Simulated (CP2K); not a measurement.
**C2H7BF− (SMILES CC[BH2-]F) at AM1**

What is the energy difference between two shapes of C2H7BF− at AM1? 

The results are computed with CP2K 2026.2.

3 further runs of the same task are left out: 1 that didn't finish, 2 set aside as unsound or not needed.

## Step 1: Starting point

C2H7BF− has 11 atoms, charge -1, and is taken as a singlet. As SMILES, `CC[BH2-]F`. Geometry: relaxed at GFN2-xTB. This is one conformer, not always the lowest.

Bond lengths: C1–C2 1.525 Å, C2–B3 1.653 Å, B3–F4 1.451 Å, C1–H5 1.090 Å, C1–H6 1.099 Å, C1–H7 1.089 Å, C2–H8 1.097 Å, C2–H9 1.099 Å, B3–H10 1.225 Å, B3–H11 1.226 Å. Some angles: C1–C2–B3 113.7°, C2–B3–F4 109.2°, C1–C2–H8 108.2°, C1–C2–H9 108.7°, B3–C2–H8 110.0°, B3–C2–H9 109.6°, C2–C1–H5 110.1°, C2–C1–H6 112.8°, C2–C1–H7 109.7°, C2–B3–H10 111.3°.

## Step 2: Energy and forces at AM1

molecule.xyz reads:

```xyz
11

C      0.096000     1.284030    -0.357060
C      0.278830    -0.218050    -0.545740
B     -0.225140    -1.115610     0.748240
F     -1.659860    -0.967280     0.902980
H      0.671580     1.627040     0.503160
H      0.413920     1.865690    -1.234170
H     -0.953120     1.504460    -0.165310
H     -0.267490    -0.519460    -1.447760
H      1.340010    -0.421220    -0.744590
H      0.302070    -0.735300     1.786050
H      0.003190    -2.304290     0.554200
```

mol.inp reads:

```
&GLOBAL
   PROJECT mol
   RUN_TYPE ENERGY_FORCE
   PRINT_LEVEL MEDIUM
&END

&FORCE_EVAL
   METHOD QS
   &DFT
      CHARGE -1
      &QS
         METHOD AM1
         EPS_DEFAULT 1.0E-10
         &SE
            &COULOMB
               CUTOFF [angstrom] 50
               RC_RANGE [angstrom] 0
            &END
            &EXCHANGE
               CUTOFF [angstrom] 50
               RC_RANGE [angstrom] 0
            &END
         &END
      &END
      &POISSON
         PERIODIC NONE
         POISSON_SOLVER ANALYTIC
      &END
      &SCF
         SCF_GUESS ATOMIC
         EPS_SCF 1.0E-06
         MAX_SCF 50
         &OT
            MINIMIZER DIIS
            PRECONDITIONER FULL_ALL
         &END
         &OUTER_SCF
            EPS_SCF 1.0E-06
            MAX_SCF 5
         &END
      &END
      &PRINT
         &MOMENTS
            PERIODIC F
            REFERENCE COM
            MAX_MOMENT 1
         &END
         &MO_CUBES
            NLUMO 5
            NHOMO -1
            WRITE_CUBE F
         &END
         &HIRSHFELD OFF
         &END
      &END
   &END
   &SUBSYS
      &CELL
         ABC 11 12.2 11.2
         PERIODIC NONE
      &END
      &TOPOLOGY
         COORD_FILE_NAME molecule.xyz
         COORD_FILE_FORMAT XYZ
         &CENTER_COORDINATES
         &END
      &END
   &END
   &PRINT
      &FORCES ON
      &END
   &END
&END
```

Launch:

```bash
$ OMP_NUM_THREADS=1 cp2k.psmp -i mol.inp > mol.out 2>&1
```

Output, shortened:

```text
CP2K| version string:                                       CP2K version 2026.2
[...]
 GLOBAL| Method name                                                        CP2K
[...]
 GLOBAL| Run type                                                   ENERGY_FORCE
[...]
                             - Atoms:                                         11
[...]
                             - Spherical basis functions:                     23
[...]
 Number of electrons:                                                         26
[...]
     1 OT DIIS     0.15E+00    0.0     0.34580343       -28.1795954547 -2.82E+01
[...]
     5 OT DIIS     0.15E+00    0.0     0.00000090       -33.4233578868 -1.31E-09
  *** SCF run converged in     5 steps ***
  Core-core repulsion energy [eV]:                           1573.68910201832773
  Core Hamiltonian energy [eV]:                             -1466.41215885449083
  Two-electron integral energy [eV]:                        -2033.54552879522930
  Electronic energy [eV]:                                   -2483.18492325210582
  Total energy [eV]:                                         -909.49582123377786
  Atomic reference energy [eV]:                               904.75455837642232
  Heat of formation [kcal/mol]:                              -109.33612756833325
[...]
 SE_DIPOLE| Moment [Debye]         -0.00069294      -3.17886885       2.08571583
 SE_DIPOLE| Derivative [a.u.]       0.00000000       0.00000000       0.00000000
 *** WARNING in qs_scf_post_se.F:140 :: Printing of MO cube files not ***
 *** implemented for Semi-Empirical method.                           ***
 ENERGY| Total FORCE_EVAL ( QS ) energy [hartree]            -33.423357886891289
 FORCES| Atomic forces [hartree/bohr]
 FORCES|   Atom     x               y               z               |f|
 FORCES|      1  4.10681084E-03 -2.84901040E-02 -2.30351443E-03   2.88766012E-02
 FORCES|      2 -1.03417201E-02  5.15476305E-03  2.99963078E-02   3.21450033E-02
 FORCES|      3 -8.81099228E-02  2.59712452E-02 -1.32885205E-02   9.28140552E-02
 FORCES|      4  9.49162217E-02 -9.57206516E-03 -1.07243240E-02   9.59985662E-02
 FORCES|      5  1.10523959E-02  5.31488286E-03  1.49357658E-02   1.93256445E-02
 FORCES|      6  4.85763057E-03  4.90534939E-03 -1.23293516E-02   1.41305321E-02
 FORCES|      7 -1.99016730E-02  3.13129902E-03  3.04225070E-03   2.03749089E-02
 FORCES|      8 -1.00155315E-02 -6.96912096E-03 -5.99085030E-03   1.35930058E-02
 FORCES|      9  1.04430626E-02 -5.04253384E-03  4.10054087E-03   1.23003715E-02
 FORCES|     10  8.78767563E-04 -2.63064769E-04 -5.88059174E-03   5.95170519E-03
 FORCES|     11  2.11395819E-03  5.85934911E-03 -1.55771265E-03   6.42084573E-03
 FORCES| Sum     4.16333634E-16  7.42461648E-16 -1.66533454E-16
 FORCES| Total atomic force                                       8.67361738E-16
[...]
```

Wall time 1.2 s (1 thread of Intel Xeon 6975P-C (Granite Rapids), shared host); peak memory 0.19 GiB.

## Step 3: The distorted shape at the same level

molecule.xyz reads:

```xyz
11

C      0.157000     1.262301    -0.343842
C      0.407863    -0.292658    -0.542010
B     -0.206748    -1.120791     0.835960
F     -1.493173    -0.911064     0.964486
H      0.821232     1.554196     0.607567
H      0.421133     1.930496    -1.217192
H     -0.821935     1.557779    -0.140507
H     -0.215554    -0.327300    -1.409872
H      1.325454    -0.381855    -0.685238
H      0.097275    -0.824498     1.704082
H      0.116981    -2.267135     0.703494
```

job.inp reads:

```
&GLOBAL
    PROJECT_NAME job
    RUN_TYPE ENERGY_FORCE
    PRINT_LEVEL MEDIUM
&END GLOBAL

&FORCE_EVAL
    METHOD Quickstep
    &DFT
        CHARGE -1
        &QS
            METHOD AM1
            EPS_DEFAULT 1.0E-10
            &SE
                &COULOMB
                    CUTOFF [angstrom] 50
                    RC_RANGE [angstrom] 0
                &END COULOMB
                &EXCHANGE
                    CUTOFF [angstrom] 50
                    RC_RANGE [angstrom] 0
                &END EXCHANGE
            &END SE
        &END QS
        &POISSON
            PERIODIC NONE
            POISSON_SOLVER ANALYTIC
        &END POISSON
        &SCF
            SCF_GUESS ATOMIC
            EPS_SCF 1.0E-06
            MAX_SCF 50
            &OT
                MINIMIZER DIIS
                PRECONDITIONER FULL_ALL
            &END OT
            &OUTER_SCF
                EPS_SCF 1.0E-06
                MAX_SCF 5
            &END OUTER_SCF
        &END SCF
        &PRINT
            &MOMENTS
                PERIODIC F
                REFERENCE COM
                MAX_MOMENT 1
            &END MOMENTS
            &MO_CUBES
                NLUMO 5
                NHOMO -1
                WRITE_CUBE F
            &END MO_CUBES
            &HIRSHFELD OFF
            &END HIRSHFELD
        &END PRINT
    &END DFT
    &SUBSYS
        &CELL
            ABC 10.8 12.2 11.1
            PERIODIC NONE
        &END CELL
        &TOPOLOGY
            COORD_FILE_NAME molecule.xyz
            COORD_FILE_FORMAT XYZ
            &CENTER_COORDINATES
            &END CENTER_COORDINATES
        &END TOPOLOGY
    &END SUBSYS
    &PRINT
        &FORCES ON
        &END FORCES
    &END PRINT
&END FORCE_EVAL
```

Launch:

```bash
$ OMP_NUM_THREADS=1 cp2k.psmp job.inp > job.out
```

Output, shortened:

```text
CP2K| version string:                                       CP2K version 2026.2
[...]
 GLOBAL| Method name                                                        CP2K
[...]
 GLOBAL| Run type                                                   ENERGY_FORCE
[...]
                             - Atoms:                                         11
[...]
                             - Spherical basis functions:                     23
[...]
 Number of electrons:                                                         26
[...]
     1 OT DIIS     0.15E+00    0.0     0.35052052       -27.9370560346 -2.79E+01
[...]
     6 OT DIIS     0.15E+00    0.0     0.00000066       -33.3160010388 -4.76E-10
  *** SCF run converged in     6 steps ***
  Core-core repulsion energy [eV]:                           1609.25350165599070
  Core Hamiltonian energy [eV]:                             -1466.90425080075670
  Two-electron integral energy [eV]:                        -2097.84748737506925
  Electronic energy [eV]:                                   -2515.82799448829110
  Total energy [eV]:                                         -906.57449283230062
  Atomic reference energy [eV]:                               904.75455837642232
  Heat of formation [kcal/mol]:                               -41.96868889587359
[...]
 SE_DIPOLE| Moment [Debye]          0.24207643      -2.96488760       1.58723344
 SE_DIPOLE| Derivative [a.u.]       0.00000000       0.00000000       0.00000000
 *** WARNING in qs_scf_post_se.F:140 :: Printing of MO cube files not ***
 *** implemented for Semi-Empirical method.                           ***
 ENERGY| Total FORCE_EVAL ( QS ) energy [hartree]            -33.316001038827395
[...]
```

Wall time 1.3 s (1 thread of Intel Xeon 6975P-C (Granite Rapids), shared host); peak memory 0.19 GiB.

## Step 4: Summary of results

Level: AM1.

```
                                                  quantity            value
                                 first shape: total energy     -33.42336 Eh
    first shape: heat of formation at this unrelaxed shape  -109.3 kcal/mol
                     first shape: largest force on an atom       4.936 eV/Å
                             distorted shape: total energy     -33.31600 Eh
distorted shape: heat of formation at this unrelaxed shape   -42.0 kcal/mol
                 distorted shape: largest force on an atom      11.844 eV/Å
                    energy change with the atoms displaced         2.921 eV
```

With the atoms displaced the energy rises by 2.92 eV (67 kcal/mol). The first shape isn't relaxed at this level, so the change isn't measured from a minimum. The largest force (first shape) is 4.94 eV/Å: the shape isn't a stationary point for this species at this level.
